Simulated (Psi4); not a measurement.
**GeH2ClF (SMILES [F][GeH2][Cl]): PBE0/cc-pVDZ (density fitting with cc-pvtz-jkfit, sweep point 4)**

What is the vertical ionisation energy of GeH2ClF at PBE0/cc-pVDZ (density fitting with cc-pvtz-jkfit, sweep point 4)? 

Program for the calculation: Psi4 1.11.

4 further runs of the same task are left out: 2 for a known fault of the program, 2 set aside as unsound or not needed. Runs told in other sessions of the task aren't counted.

### Step 1. The system as given

GeH2ClF: 5 atoms, total charge 0, spin state singlet. As SMILES, `[F][GeH2][Cl]`. The coordinates come from a PBE0-D4/def2-TZVP relaxation.

Bond lengths: F1–Ge2 1.730 Å, Ge2–Cl3 2.133 Å, Ge2–H4 1.528 Å, Ge2–H5 1.528 Å. Angles: F1–Ge2–Cl3 106.4°, F1–Ge2–H4 107.1°, F1–Ge2–H5 107.1°, Cl3–Ge2–H4 109.1°, Cl3–Ge2–H5 109.1°, H4–Ge2–H5 117.4°.

### Step 2. The energy at PBE0/cc-pVDZ (density fitting with cc-pvtz-jkfit, sweep point 4)

Input file run.py:

```python
import psi4

psi4.set_memory('1600 MB')
psi4.set_num_threads(1)
psi4.core.set_output_file('output.dat', False)

mol = psi4.geometry("""
0 1
F     -0.242000    -0.508000     1.588600
Ge     0.139900    -0.089200    -0.045500
Cl    -1.390300     1.244900    -0.698900
H      0.067600    -1.375500    -0.867400
H      1.474700     0.654200    -0.018300
units angstrom
symmetry c1
""")

options = {'basis': 'cc-pVDZ', 'puream': True, 'scf_type': 'df', 'dft_radial_points': 99, 'dft_spherical_points': 590, 'df_basis_scf': 'cc-pvtz-jkfit'}
psi4.set_options(options)

e, wfn = psi4.energy('pbe0', molecule=mol, return_wfn=True)
print(f'pbe0 energy: {e:.10f} Eh')
for k, v in sorted(psi4.core.scalar_variables().items()):
    print(f'{k:45s} {v:18.10f}')
```

Run with:

```bash
$ python run.py
```

output.dat (excerpt; [...] marks lines left out):

```text
[...]
  Running in c1 symmetry.
[...]
  Nuclear repulsion =  281.182606757185397
[...]
  Multiplicity = 1
[...]
  Nalpha       = 30
  Nbeta        = 30
[...]
    Number of basis functions: 69
[...]
   @DF-RKS iter   1: -2637.20687046054127   -3.02422e+00   1.58144e-02 DIIS/ADIIS
[...]
   @DF-RKS iter   8: -2637.78137370444210   -1.34377e-07   7.73359e-07 DIIS
[...]
    Orbital Energies [Eh]
    ---------------------
    Doubly Occupied:
       1A   -399.205684     2A   -101.717331     3A    -50.021893
       4A    -44.504190     5A    -44.503632     6A    -44.502715
       7A    -24.762908     8A     -9.534892     9A     -7.267516
      10A     -7.260936    11A     -7.260532    12A     -6.373680
      13A     -4.530059    14A     -4.527977    15A     -4.524236
      16A     -1.332750    17A     -1.321735    18A     -1.317129
      19A     -1.316365    20A     -1.316132    21A     -1.179928
      22A     -0.852582    23A     -0.596134    24A     -0.455712
      25A     -0.449684    26A     -0.443836    27A     -0.385593
      28A     -0.383773    29A     -0.347446    30A     -0.335053
[...]
  @DF-RKS Final Energy: -2637.78137370444210
   => Energetics <=
    Nuclear Repulsion Energy =            281.1826067571853969
    One-Electron Energy =               -4230.2992666200671010
    Two-Electron Energy =                1400.4478189548383398
    DFT Exchange-Correlation Energy =     -89.1125327963993499
    Empirical Dispersion Energy =           0.0000000000000000
    VV10 Nonlocal Energy =                  0.0000000000000000
    Total Energy =                      -2637.7813737044425579
[...]
 Multipole Moments:
 ------------------------------------------------------------------------------------
     Multipole            Electronic (a.u.)      Nuclear  (a.u.)        Total (a.u.)
 ------------------------------------------------------------------------------------
 L = 1.  Multiply by 2.5417464519 to convert [e a0] to [Debye]
 Dipole X            :          2.0354396           -1.3410865            0.6943531
 Dipole Y            :         -1.6637451            1.4129620           -0.2507831
 Dipole Z            :          0.6045577           -1.1556266           -0.5510690
 Magnitude           :                                                    0.9212467
[...]
```

Standard output:

```text
pbe0 energy: -2637.7813737044 Eh
CURRENT ENERGY                                  -2637.7813737044
CURRENT REFERENCE ENERGY                        -2637.7813737044
DD SOLVATION ENERGY                                 0.0000000000
DFT FUNCTIONAL TOTAL ENERGY                     -2637.7813737044
DFT TOTAL ENERGY                                -2637.7813737044
DFT VV10 ENERGY                                     0.0000000000
DFT XC ENERGY                                     -89.1125327964
GRID ELECTRONS ALPHA                               30.0000004950
GRID ELECTRONS BETA                                30.0000004950
GRID ELECTRONS TOTAL                               60.0000009900
NUCLEAR REPULSION ENERGY                          281.1826067572
ONE-ELECTRON ENERGY                             -4230.2992666201
PCM POLARIZATION ENERGY                             0.0000000000
PE ENERGY                                           0.0000000000
SCF ITERATION ENERGY                            -2637.7813737044
SCF ITERATIONS                                      8.0000000000
SCF TOTAL ENERGY                                -2637.7813737044
TWO-ELECTRON ENERGY                              1400.4478189548
XC GRID RADIAL POINTS                              99.0000000000
XC GRID SPHERICAL POINTS                          590.0000000000
XC GRID TOTAL POINTS                           276708.0000000000
```

Wall time 9.6 s (1 thread of AMD EPYC 7B13 (Zen 3), shared host); peak memory 0.82 GiB.

### Step 3. The doublet cation, same level

Input file job.py:

```python
import psi4

psi4.set_memory(1600000000)
psi4.set_num_threads(1)
psi4.set_output_file('output.dat', False)

molecule = psi4.geometry("""
1 2
F     -0.242000    -0.508000     1.588600
Ge     0.139900    -0.089200    -0.045500
Cl    -1.390300     1.244900    -0.698900
H      0.067600    -1.375500    -0.867400
H      1.474700     0.654200    -0.018300
symmetry c1
""")

psi4.set_options({
    'basis': 'cc-pVDZ',
    'reference': 'uks',
    'puream': True,
    'scf_type': 'df',
    'dft_radial_points': 99,
    'dft_spherical_points': 590,
    'df_basis_scf': 'cc-pvtz-jkfit',
    'maxiter': 100,
})

energy_value, wavefunction = psi4.energy('pbe0', molecule=molecule, return_wfn=True)
print(f'pbe0 energy: {energy_value:.10f} Eh')
for k, v in sorted(psi4.core.scalar_variables().items()):
    print(f'{k:45s} {v:18.10f}')
```

Run with:

```bash
$ python job.py
```

output.dat (excerpt; [...] marks lines left out):

```text
[...]
  Running in c1 symmetry.
[...]
  Nuclear repulsion =  281.182606757185397
[...]
  Multiplicity = 2
[...]
  Nalpha       = 30
  Nbeta        = 29
[...]
    Number of basis functions: 69
[...]
   @DF-UKS iter   1: -2636.73722158774626   -2.55457e+00   1.63385e-02 ADIIS/DIIS
[...]
   @DF-UKS iter  12: -2637.35558447519907   -4.58795e-09   5.38925e-07 DIIS
[...]
   @S^2 Observed:                7.569564989E-01
[...]
    Orbital Energies [Eh]
    ---------------------
    Alpha Occupied:
       1A   -399.460266     2A   -102.038112     3A    -50.276921
       4A    -44.759242     5A    -44.758271     6A    -44.758016
       7A    -24.995416     8A     -9.853370     9A     -7.590945
      10A     -7.581936    11A     -7.575154    12A     -6.628199
      13A     -4.784478    14A     -4.781493    15A     -4.779820
      16A     -1.584188    17A     -1.576290    18A     -1.573219
      19A     -1.570971    20A     -1.570343    21A     -1.408254
      22A     -1.159010    23A     -0.851259    24A     -0.703685
      25A     -0.698688    26A     -0.688301    27A     -0.657625
      28A     -0.632428    29A     -0.623884    30A     -0.615439
    Alpha Virtual:
[...]
  @DF-UKS Final Energy: -2637.35558447519907
   => Energetics <=
    Nuclear Repulsion Energy =            281.1826067571853969
    One-Electron Energy =               -4214.4687973100990348
    Two-Electron Energy =                1384.7606847864431074
    DFT Exchange-Correlation Energy =     -88.8300787087287063
    Empirical Dispersion Energy =           0.0000000000000000
    VV10 Nonlocal Energy =                  0.0000000000000000
    Total Energy =                      -2637.3555844751990662
  UHF NO Occupations:
  HONO-2 :   28  A 1.9987648
  HONO-1 :   29  A 1.9983515
[...]
 Multipole Moments:
 ------------------------------------------------------------------------------------
     Multipole            Electronic (a.u.)      Nuclear  (a.u.)        Total (a.u.)
 ------------------------------------------------------------------------------------
 L = 1.  Multiply by 2.5417464519 to convert [e a0] to [Debye]
 Dipole X            :          1.8007480           -1.3410865            0.4596615
 Dipole Y            :         -1.2146218            1.4129620            0.1983402
 Dipole Z            :         -0.0804741           -1.1556266           -1.2361007
 Magnitude           :                                                    1.3336313
[...]
```

On the terminal:

```text
pbe0 energy: -2637.3555844752 Eh
CURRENT ENERGY                                  -2637.3555844752
CURRENT REFERENCE ENERGY                        -2637.3555844752
DD SOLVATION ENERGY                                 0.0000000000
DFT FUNCTIONAL TOTAL ENERGY                     -2637.3555844752
DFT TOTAL ENERGY                                -2637.3555844752
DFT VV10 ENERGY                                     0.0000000000
DFT XC ENERGY                                     -88.8300787087
GRID ELECTRONS ALPHA                               30.0000005177
GRID ELECTRONS BETA                                29.0000005441
GRID ELECTRONS TOTAL                               59.0000010618
NUCLEAR REPULSION ENERGY                          281.1826067572
ONE-ELECTRON ENERGY                             -4214.4687973101
PCM POLARIZATION ENERGY                             0.0000000000
PE ENERGY                                           0.0000000000
SCF ITERATION ENERGY                            -2637.3555844752
SCF ITERATIONS                                     12.0000000000
SCF TOTAL ENERGY                                -2637.3555844752
TWO-ELECTRON ENERGY                              1384.7606847864
XC GRID RADIAL POINTS                              99.0000000000
XC GRID SPHERICAL POINTS                          590.0000000000
XC GRID TOTAL POINTS                           276708.0000000000
```

Run time: 17 s. Hardware: 1 thread of AMD EPYC 7B13 (Zen 3), shared host; peak memory 0.82 GiB.

### Step 4. Summary of results

At PBE0/cc-pVDZ (density fitting with cc-pvtz-jkfit, sweep point 4):

| quantity | value |
| --- | --- |
| singlet GeH2ClF: total energy | -2637.78137 Eh |
| singlet GeH2ClF: dipole moment | 2.34 D |
| singlet GeH2ClF: HOMO energy | -9.12 eV |
| singlet GeH2ClF: LUMO energy | -0.09 eV |
| singlet GeH2ClF: HOMO–LUMO gap | 9.03 eV |
| doublet cation: total energy | -2637.35558 Eh |
| doublet cation: HOMO energy (highest over α and β) | -16.36 eV |
| doublet cation: LUMO energy (lowest over α and β) | -14.00 eV |
| doublet cation: ⟨S²⟩ | 0.757 |
| vertical ionisation energy (to the doublet cation) | 11.586 eV |

Removing an electron at fixed nuclei costs 11.59 eV (267 kcal/mol). The negative HOMO energy of the first species, 9.12 eV, lies 2.47 eV below that difference.
